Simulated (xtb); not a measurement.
**C2HAlF2O (SMILES F[C]1=C[O][Al]1[F]) at 3 levels**

Wanted: a comparison of 3 runs (GFN-FF, GFN0-xTB, GFN1-xTB) of C2HAlF2O. 

The results are computed with xtb 6.7.1.

## Step 1: The molecule

C2HAlF2O: 7 atoms, total charge 0, spin state singlet. SMILES: `F[C]1=C[O][Al]1[F]`. Geometry: optimised at GFN2-xTB.

Bond lengths: F1–C2 1.336 Å, C2–C3 1.345 Å, C3–O4 1.371 Å, C2–Al5 1.989 Å, O4–Al5 1.739 Å, Al5–F6 1.639 Å, C3–H7 1.078 Å. Angles: F1–C2–C3 125.6°, F1–C2–Al5 153.8°, C3–C2–Al5 80.6°, C2–C3–O4 114.3°, C3–O4–Al5 89.9°, C2–Al5–O4 75.1°, C2–Al5–F6 146.2°, O4–Al5–F6 138.7°, C2–C3–H7 130.5°, O4–C3–H7 115.1°.

## Step 2: Energy and gradient at GFN-FF (run 1)

File xcontrol:

```
$chrg 0
$spin 0
$end
```

File geom.xyz:

```xyz
7
C2HAlF2O
F     -0.59140900    -1.60038000     1.49202500
C     -0.30180900    -0.62804900     0.62234700
C      0.82358300    -0.54151500    -0.10881700
O      0.88019600     0.55423100    -0.93093900
Al    -0.68425000     1.05801800    -0.36200500
F     -1.74695800     2.28123800    -0.60521600
H      1.68194600    -1.19154200    -0.15309400
```

The run is started by

```bash
$ xtb --gfnff -I xcontrol --grad -- geom.xyz > xtb.out
```

Output:

```text
* xtb version 6.7.1
[...]
         ::                     SUMMARY                     ::
         :::::::::::::::::::::::::::::::::::::::::::::::::::::
         :: total energy              -0.960446112848 Eh    ::
         :: gradient norm              0.321365788221 Eh/a0 ::
         ::.................................................::
         :: bond energy               -1.012015941377 Eh    ::
         :: angle energy               0.013399092643 Eh    ::
         :: torsion energy             0.002326772377 Eh    ::
         :: repulsion energy           0.140412325598 Eh    ::
         :: electrostat energy        -0.102656566097 Eh    ::
         :: dispersion energy         -0.002495516940 Eh    ::
         :: HB energy                 -0.000000001104 Eh    ::
         :: XB energy                  0.000000000000 Eh    ::
         :: bonded atm energy          0.000583722053 Eh    ::
         :: external energy            0.000000000000 Eh    ::
         :: add. restraining           0.000000000000 Eh    ::
         :: total charge               0.000000000000 e     ::
[...]
molecular dipole:
                 x           y           z       tot (Debye)
 q only:        0.499      -0.387      -0.020       1.607
           -------------------------------------------------
          | TOTAL ENERGY               -0.960446112848 Eh   |
          | GRADIENT NORM               0.321365788221 Eh/α |
           -------------------------------------------------
########################################################################
[WARNING] Runtime exception occurred
-1- gfnff_setup: Could not read topology file.
########################################################################
[...]
```

Standard error:

```text
normal termination of xtb
```

It took 0.039 s on 1 thread of AMD EPYC 7R43 (Zen 3), shared host.

## Step 3: Energy and forces at GFN0-xTB (run 2)

File geom.xyz:

```xyz
7

F     -0.591409    -1.600380     1.492025
C     -0.301809    -0.628049     0.622347
C      0.823583    -0.541515    -0.108817
O      0.880196     0.554231    -0.930939
Al    -0.684250     1.058018    -0.362005
F     -1.746958     2.281238    -0.605216
H      1.681946    -1.191542    -0.153094
```

The run is started by

```bash
$ xtb --gfn 0 --grad --parallel 1 -- geom.xyz > xtb.out
```

Output:

```text
* xtb version 6.7.1
[...]
          :  # basis functions                  32          :
[...]
          :  # electrons                        32          :
[...]
 Zeroth order Hamiltonian       ...        0 min,  0.000 sec ( 12.928%)
[...]
         ::                     SUMMARY                     ::
         :::::::::::::::::::::::::::::::::::::::::::::::::::::
         :: total energy             -17.014128396142 Eh    ::
         :: gradient norm              0.043611178102 Eh/a0 ::
         :: HOMO-LUMO gap              3.270213562708 eV    ::
         ::.................................................::
         :: H0 energy                -17.016454534407 Eh    ::
         :: repulsion energy           0.122299567986 Eh    ::
         :: electrostat energy        -0.093720286961 Eh    ::
         :: -> Gsolv                   0.000000000000 Eh    ::
         ::    -> Gsasa                0.000000000000 Eh    ::
         ::    -> Gshift               0.000000000000 Eh    ::
         :: dispersion energy         -0.001554090844 Eh    ::
         :: short-range corr.         -0.024699051916 Eh    ::
         :: add. restraining           0.000000000000 Eh    ::
         :: total charge               0.000000000000 e     ::
         :::::::::::::::::::::::::::::::::::::::::::::::::::::
[...]
        16        2.0000           -0.3889799             -10.5847 (HOMO)
        17                         -0.2688018              -7.3145 (LUMO)
[...]
     #   Z          covCN         q      C6AA      α(0)
     1   9 F        0.785    -0.198    11.262     3.866
     2   6 C        2.606     0.096    27.339     8.524
     3   6 C        3.518     0.137    21.640     6.912
     4   8 O        1.591    -0.328    19.403     5.956
     5  13 Al       3.001     0.387   136.801    22.777
     6   9 F        0.672    -0.212    11.421     3.895
     7   1 H        0.926     0.117     1.635     2.000
[...]
          | TOTAL ENERGY              -17.014128396142 Eh   |
          | GRADIENT NORM               0.043611178102 Eh/α |
          | HOMO-LUMO GAP               3.270213562708 eV   |
           -------------------------------------------------
[...]
```

Standard error:

```text
normal termination of xtb
```

Wall time 0.051 s (1 thread of AMD EPYC 7R43 (Zen 3), shared host).

## Step 4: Energy and forces at GFN1-xTB (run 3)

File input.xyz:

```xyz
7
C2HAlF2O
F     -0.59140900    -1.60038000     1.49202500
C     -0.30180900    -0.62804900     0.62234700
C      0.82358300    -0.54151500    -0.10881700
O      0.88019600     0.55423100    -0.93093900
Al    -0.68425000     1.05801800    -0.36200500
F     -1.74695800     2.28123800    -0.60521600
H      1.68194600    -1.19154200    -0.15309400
```

The run is started by

```bash
$ xtb input.xyz -c 0 -u 0 --json --gfn1 --grad -P 1 > xtb.out 2> xtb.err
```

Output:

```text
* xtb version 6.7.1
[...]
          :  # basis functions                  32          :
[...]
          :  # electrons                        32          :
[...]
          :  Hamiltonian                  GFN1-xTB          :
[...]
          :  net charge                          0          :
          :  unpaired electrons                  0          :
[...]
   *** convergence criteria satisfied after 11 iterations ***
[...]
         ::                     SUMMARY                     ::
         :::::::::::::::::::::::::::::::::::::::::::::::::::::
         :: total energy             -21.072157696197 Eh    ::
         :: gradient norm              0.035088462928 Eh/a0 ::
         :: HOMO-LUMO gap              2.834485071395 eV    ::
         ::.................................................::
         :: SCC energy               -21.176364193333 Eh    ::
         :: -> electrostatic           0.077196807793 Eh    ::
         :: repulsion energy           0.105969494016 Eh    ::
         :: dispersion energy         -0.001762996880 Eh    ::
         :: halogen bond corr.         0.000000000000 Eh    ::
         :: add. restraining           0.000000000000 Eh    ::
         :: total charge              -0.000000000000 e     ::
         :::::::::::::::::::::::::::::::::::::::::::::::::::::
[...]
        16        2.0000           -0.4284045             -11.6575 (HOMO)
        17                         -0.3242391              -8.8230 (LUMO)
[...]
     #   Z sym  total        # sym  WBO       # sym  WBO       # sym  WBO
 ---------------------------------------------------------------------------
     1   9 F    1.153 --     2 C    0.942
     2   6 C    3.787 --     3 C    1.718     1 F    0.942     5 Al   0.868
                             4 O    0.185
     3   6 C    3.923 --     2 C    1.718     4 O    1.016     7 H    0.941
                             5 Al   0.159
     4   8 O    2.209 --     3 C    1.016     5 Al   0.940     2 C    0.185
     5  13 Al   3.176 --     6 F    1.073     4 O    0.940     2 C    0.868
                             3 C    0.159
     6   9 F    1.210 --     5 Al   1.073
     7   1 H    1.000 --     3 C    0.941
 ---------------------------------------------------------------------------
[...]
          | TOTAL ENERGY              -21.072157696197 Eh   |
          | GRADIENT NORM               0.035088462928 Eh/α |
          | HOMO-LUMO GAP               2.834485071395 eV   |
           -------------------------------------------------
[...]
```

Standard error:

```text
normal termination of xtb
```

It took 0.056 s on 1 thread of AMD EPYC 7R43 (Zen 3), shared host.

## Step 5: Overview of the runs

```
run     level  energy (Eh)  dipole moment (D)  dispersion energy (kJ/mol)  largest force (eV/Å)  wall time
  1    GFN-FF    -0.960446               1.61                       -6.55                12.123    0.039 s
  2  GFN0-xTB   -17.014128               2.88                       -4.08                 1.678    0.051 s
  3  GFN1-xTB   -21.072158               1.14                       -4.63                 1.352    0.056 s
```

## Step 6: Summary of results

| quantity | value |
| --- | --- |
| run 3: total energy | -21.07216 Eh |
| run 3: dipole moment | 1.14 D |
| run 3: HOMO energy | -11.66 eV |
| run 3: LUMO energy | -8.82 eV |
| run 3: HOMO–LUMO gap | 2.83 eV |
| run 3: dispersion energy | -4.63 kJ/mol |
| run 3: largest force on an atom | 1.352 eV/Å |

What this shows: The dipole moment runs from 1.14 D (GFN1-xTB) to 2.88 D (GFN0-xTB). All runs together took 0.15 s, the longest 0.056 s.
